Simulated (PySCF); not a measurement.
**Solver options tried on At²⁺ (quartet)**

The same problem is solved with other solver options, one edit a run.

Program: PySCF 2.14.0. Level of theory: method and basis as typed in the scripts. These are calculated values, not measurements.

2 further runs of the same task are left out: 1 for a known fault of the program, 1 that didn't finish.

## (1) The atom

At²⁺ (quartet): 1 atom, charge 2, spin multiplicity 4.

## (2) The run that the others are compared with

File input.py:

```python
from pyscf import gto, scf, mp

mol = gto.M(
    atom='At 0 0 0',
    basis='def2-svpd',
    ecp={'At': 'def2-svpd'},
    charge=2,
    spin=3,
    verbose=4,
)
mf = scf.UHF(mol)
mf.kernel()
mp.MP2(mf, frozen=4).kernel()
mf.dip_moment()
print('orbital energies (hartree):', [e[max(0, n-3):n+3].round(4) for e, n in zip(mf.mo_energy, mol.nelec)])
```

Launch:

```sh
OMP_NUM_THREADS=1 python input.py
```

The log of this run is left out.

Base result: E(SCF) = -260.412991 Eh, 7 cycles, E(MP2) − E(SCF) = -0.05306 Eh, ⟨S²⟩ = 3.753.

The quartet is typed in the script; nothing here shows that it is the ground state.

## (3) Second-order solver on

Run 1 changes second-order solver: off → on.

input.py: that of step 2 with these lines changed.

```diff
@@ -11,2 +11,3 @@
 mf = scf.UHF(mol)
+mf = mf.newton()
 mf.kernel()
```

Launch:

```sh
OMP_NUM_THREADS=1 python input.py
```

The log of the run:

```text
PySCF version 2.14.0

[INPUT] verbose = 4
[INPUT] num. atoms = 1
[INPUT] num. electrons = 23
[INPUT] charge = 2
[INPUT] spin (= nelec alpha-beta = 2S) = 3
[INPUT] symmetry False subgroup None
[INPUT] Mole.unit = angstrom
[INPUT] Symbol           X                Y                Z      unit          X                Y                Z       unit  Magmom
[INPUT]  1 At     0.000000000000   0.000000000000   0.000000000000 AA    0.000000000000   0.000000000000   0.000000000000 Bohr   0.0

nuclear repulsion = 0
number of shells = 13
number of NR pGTOs = 70
number of NR cGTOs = 35
basis = def2-svpd
ecp = {'At': 'def2-svpd'}

******** <class 'pyscf.soscf.newton_ah.SecondOrderUHF'> ********
method = SecondOrderUHF
initial guess = minao
damping factor = 0
level_shift factor = 0
DIIS = <class 'pyscf.scf.diis.CDIIS'>
diis_start_cycle = 1
diis_space = 8
diis_damp = 0
SCF conv_tol = 1e-09
SCF conv_tol_grad = None
SCF max_cycles = 50
direct_scf = True
direct_scf_tol = 1e-13
number electrons alpha = 13  beta = 10
******** <class 'pyscf.scf.uhf.UHF'> Newton solver flags ********
SCF tol = 1e-09
conv_tol_grad = None
max. SCF cycles = 50
direct_scf = True
direct_scf_tol = 1e-13
max_cycle_inner = 12
max_stepsize = 0.05
ah_start_tol = 1e+09
ah_level_shift = 0
ah_conv_tol = 1e-12
ah_lindep = 1e-14
ah_start_cycle = 1
ah_max_cycle = 40
ah_grad_trust_region = 2.5
kf_interval = 4
kf_trust_region = 5
canonicalization = True
Set conv_tol_grad to 3.16228e-05
[... the frontier-level lines of each cycle are left out ...]

Initial guess E= -260.219230561536  |g|= 0.887411
macro= 0  E= -260.412940269528  delta_E= -0.19371  |g|= 0.0758374  3 KF 9 JK
macro= 1  E= -260.412991494452  delta_E= -5.12249e-05  |g|= 0.000142592  2 KF 6 JK
macro= 2  E= -260.412991494452  delta_E= 0  |g|= 9.14269e-06  1 KF 2 JK
Canonicalize SCF orbitals
macro X = 3  E=-260.412991494452  |g|= 9.14269e-06  total 7 KF 21 JK
converged SCF energy = -260.412991494452  <S^2> = 3.7529807  2S+1 = 4.0014901

******** <class 'pyscf.mp.ump2.UMP2'> ********
nocc = (np.int64(9), np.int64(6)), nmo = (31, 31)
frozen orbitals 4
E(UMP2) = -260.466056257603  E_corr = -0.0530647631507309
E(SCS-UMP2) = -260.46217476353  E_corr = -0.0491832690777269
E_corr(same-spin) = -0.0167243615805579
E_corr(oppo-spin) = -0.036340401570173

WARN: System has nonzero charge 2; the dipole moment is origin-dependent.
Location of origin: [0. 0. 0.]

Dipole moment(X, Y, Z, Debye):  0.00000, -0.00000, -0.00000
orbital energies (hartree): [array([-1.0512, -1.0512, -1.0512, -0.3179, -0.2694, -0.2694]), array([-2.5028, -2.5028, -1.4216, -0.5907, -0.5907, -0.5907])]
```

Wall time 1.2 s (1 thread of Intel Xeon Platinum 8488C, shared host).

Outcome: E(SCF) = -260.412991 Eh (no change), 3 macro-iterations, E(MP2) − E(SCF) = -0.05306 Eh, ⟨S²⟩ = 3.753.

## (4) Convergence threshold 1e-11 hartree

Run 2 changes convergence threshold: default → 1e-11 hartree.

input.py: that of step 2 with these lines changed.

```diff
@@ -11,2 +11,3 @@
 mf = scf.UHF(mol)
+mf.conv_tol = 1e-11
 mf.kernel()
```

Launch:

```sh
OMP_NUM_THREADS=1 python input.py
```

The log of the run:

```text
[... 19 set-up lines left out, the same as in an earlier log ...]
******** <class 'pyscf.scf.uhf.UHF'> ********
method = UHF
[... 7 set-up lines left out, the same as in an earlier log ...]
SCF conv_tol = 1e-11
[... 5 set-up lines left out, the same as in an earlier log ...]
Set gradient conv threshold to 3.16228e-06
init E= -228.238008718643
[... the frontier-level lines of each cycle are left out ...]

cycle= 1 E= -260.219230561536  delta_E=  -32  |g|= 0.887  |ddm|= 8.42
cycle= 2 E= -260.410117067262  delta_E= -0.191  |g|= 0.143  |ddm|= 1.73
cycle= 3 E= -260.412956502757  delta_E= -0.00284  |g|= 0.00793  |ddm|= 0.172
cycle= 4 E= -260.412989646787  delta_E= -3.31e-05  |g|= 0.0014  |ddm|= 0.025
cycle= 5 E= -260.412991474168  delta_E= -1.83e-06  |g|= 0.00015  |ddm|= 0.00871
cycle= 6 E= -260.412991494219  delta_E= -2.01e-08  |g|= 1.7e-05  |ddm|= 0.000768
cycle= 7 E= -260.412991494469  delta_E= -2.5e-10  |g|= 6.37e-07  |ddm|= 7.26e-05
cycle= 8 E= -260.412991494469  delta_E=    0  |g|= 3.66e-08  |ddm|= 1.53e-06
Extra cycle  E= -260.412991494469  delta_E= -3.41e-13  |g|= 7.44e-09  |ddm|= 9.92e-08
converged SCF energy = -260.412991494469  <S^2> = 3.7529807  2S+1 = 4.0014901

******** <class 'pyscf.mp.ump2.UMP2'> ********
nocc = (np.int64(9), np.int64(6)), nmo = (31, 31)
frozen orbitals 4
E(UMP2) = -260.466056234203  E_corr = -0.0530647397338624
E(SCS-UMP2) = -260.462174748598  E_corr = -0.049183254128304
E_corr(same-spin) = -0.0167243464065356
E_corr(oppo-spin) = -0.0363403933273268

WARN: System has nonzero charge 2; the dipole moment is origin-dependent.
Location of origin: [0. 0. 0.]

Dipole moment(X, Y, Z, Debye): -0.00000,  0.00000, -0.00000
orbital energies (hartree): [array([-1.0512, -1.0512, -1.0512, -0.3179, -0.2694, -0.2694]), array([-2.5028, -2.5028, -1.4216, -0.5907, -0.5907, -0.5907])]
```

Run time: 1.5 s. Hardware: 1 thread of Intel Xeon Platinum 8488C, shared host.

This run: E(SCF) = -260.412991 Eh (no change), 8 cycles, E(MP2) − E(SCF) = -0.05306 Eh, ⟨S²⟩ = 3.753.

## (5) Cycle limit 200

Run 3 changes cycle limit: 50 → 200.

input.py: that of step 2 with these lines changed.

```diff
@@ -11,2 +11,3 @@
 mf = scf.UHF(mol)
+mf.max_cycle = 200
 mf.kernel()
```

Launch:

```sh
OMP_NUM_THREADS=1 python input.py
```

The log of the run:

```text
[... 30 set-up lines left out, the same as in an earlier log ...]
SCF max_cycles = 200
[... 3 set-up lines left out, the same as in an earlier log ...]
Set gradient conv threshold to 3.16228e-05
init E= -228.238008718643
[... the frontier-level lines of each cycle are left out ...]

cycle= 1 E= -260.219230561536  delta_E=  -32  |g|= 0.887  |ddm|= 8.42
cycle= 2 E= -260.410117067262  delta_E= -0.191  |g|= 0.143  |ddm|= 1.73
cycle= 3 E= -260.412956502757  delta_E= -0.00284  |g|= 0.00793  |ddm|= 0.172
cycle= 4 E= -260.412989646787  delta_E= -3.31e-05  |g|= 0.0014  |ddm|= 0.025
cycle= 5 E= -260.412991474168  delta_E= -1.83e-06  |g|= 0.00015  |ddm|= 0.00871
cycle= 6 E= -260.412991494219  delta_E= -2.01e-08  |g|= 1.7e-05  |ddm|= 0.000768
cycle= 7 E= -260.412991494469  delta_E= -2.5e-10  |g|= 6.37e-07  |ddm|= 7.26e-05
Extra cycle  E= -260.412991494469  delta_E= -3.41e-13  |g|= 1.44e-07  |ddm|= 1.24e-06
converged SCF energy = -260.412991494469  <S^2> = 3.7529807  2S+1 = 4.0014901

******** <class 'pyscf.mp.ump2.UMP2'> ********
nocc = (np.int64(9), np.int64(6)), nmo = (31, 31)
frozen orbitals 4
E(UMP2) = -260.466056233436  E_corr = -0.0530647389666093
E(SCS-UMP2) = -260.462174748048  E_corr = -0.0491832535782871
E_corr(same-spin) = -0.01672434597882
E_corr(oppo-spin) = -0.0363403929877893

WARN: System has nonzero charge 2; the dipole moment is origin-dependent.
Location of origin: [0. 0. 0.]

Dipole moment(X, Y, Z, Debye): -0.00000, -0.00000,  0.00000
orbital energies (hartree): [array([-1.0512, -1.0512, -1.0512, -0.3179, -0.2694, -0.2694]), array([-2.5028, -2.5028, -1.4216, -0.5907, -0.5907, -0.5907])]
```

It took 0.98 s on 1 thread of Intel Xeon Platinum 8488C, shared host.

Outcome: E(SCF) = -260.412991 Eh (no change), 7 cycles, E(MP2) − E(SCF) = -0.05306 Eh, ⟨S²⟩ = 3.753.

## (6) All runs together

```
                                run  E(SCF) (hartree)  from base (eV)   cycles  gap, α spin (eV)                           after the SCF
                               base       -260.412991               0        7             19.95  MP2 correlation -1.444 eV, core frozen
             second-order solver on       -260.412991          0.0000  3 macro             19.95  MP2 correlation -1.444 eV, core frozen
convergence threshold 1e-11 hartree       -260.412991          0.0000        8             19.95  MP2 correlation -1.444 eV, core frozen
                    cycle limit 200       -260.412991          0.0000        7             19.95  MP2 correlation -1.444 eV, core frozen
```

Wall time on 1 thread of Intel Xeon Platinum 8488C, shared host, start-up included: base 1.2 s; second-order solver on 1.2 s; convergence threshold 1e-11 hartree 1.5 s; cycle limit 200 0.98 s.

Distance from each run's final energy (log10 hartree) by cycle:

```
                                run  cycle 1  cycle 2  cycle 3  cycle 5  cycle 8  cycle 12
                               base     -0.7     -2.5     -4.5     -7.7     done      done
             second-order solver on     -4.3    < -11    < -11     done     done      done
convergence threshold 1e-11 hartree     -0.7     -2.5     -4.5     -7.7    < -11      done
                    cycle limit 200     -0.7     -2.5     -4.5     -7.7     done      done
```

What this shows: With second-order solver on or convergence threshold 1e-11 hartree or cycle limit 200 the SCF ends at the base energy.
